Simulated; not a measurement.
# MnB (MnB): the cost of one run

Program: an electronic-structure code. Level of theory: DFT PBE, scalar-relativistic, plane waves, PAW. These are calculated values, not measurements.

Spin polarisation is switched off on purpose; where the compound carries moments, volume, stiffness and gap are then not the real material's.

## (1) The structure to begin with

The structure is orthorhombic, space group Pnma (No. 62). Conventional cell: a = 5.563 Å, b = 2.977 Å, c = 4.147 Å, α = 90.00°, β = 90.00°, γ = 90.00°. Mn (site symmetry m) is surrounded by 7 B at 2.19 to 2.25 Å. B (site symmetry m) has 2 B at 1.80 Å and 7 Mn at 2.19 to 2.25 Å as nearest neighbours.

As a file:

```
Mn B
1.0
     5.56318    0.00000    0.00000
     0.00000    2.97685    0.00000
     0.00000    0.00000    4.14724
Mn B
4 4
Cartesian
  0.9785 0.7442 0.5011
  1.8031 2.2326 2.5747
  3.7600 0.7442 1.5725
  4.5847 2.2326 3.6461
  0.1897 0.7442 2.5414
  2.5919 2.2326 0.4678
  2.9713 0.7442 3.6794
  5.3735 2.2326 1.6058
```

## (2) Relaxing cell and atoms

Input file input.yaml:

```yaml
crystal:
  lattice:
    - [5.563182, 0.0, 0.0]
    - [0.0, 2.97685, 0.0]
    - [0.0, 0.0, 4.147243]
  atoms:
    - { symbol: Mn, position: [0.17588, 0.25, 0.12083] }
    - { symbol: Mn, position: [0.32412, 0.75, 0.62083] }
    - { symbol: Mn, position: [0.67588, 0.25, 0.37917] }
    - { symbol: Mn, position: [0.82412, 0.75, 0.87917] }
    - { symbol: B, position: [0.0341, 0.25, 0.6128] }
    - { symbol: B, position: [0.4659, 0.75, 0.1128] }
    - { symbol: B, position: [0.5341, 0.25, 0.8872] }
    - { symbol: B, position: [0.9659, 0.75, 0.3872] }
basis:
  ecutwfc: 420
  ecutrho_ratio: 4
kpoints:
  mp_grid: { grid: [6, 12, 8] }
hamiltonian:
  xc: pbe
scf:
  occupations: { method: gaussian, width: 0.05 }
output:
  forces: true
  stress: true
  eigenvalues: true
relax:
  f_tol: 0.01
  max_steps: 60
  cell: { stress_tol: 0.04 }
```

Run with:

```sh
$ dft run input.yaml --threads 1 --pin off --max-ram 2560MiB --backend cpu --events-out ev --progress --plain --runs-dir out
```

**Question.** How long does this run take on 1 thread of Intel Xeon Platinum 8259CL at 2.50GHz (Skylake/Cascade Lake), shared host, and how much memory does it need?

About 3.4 min, with a peak of 0.62 GiB.
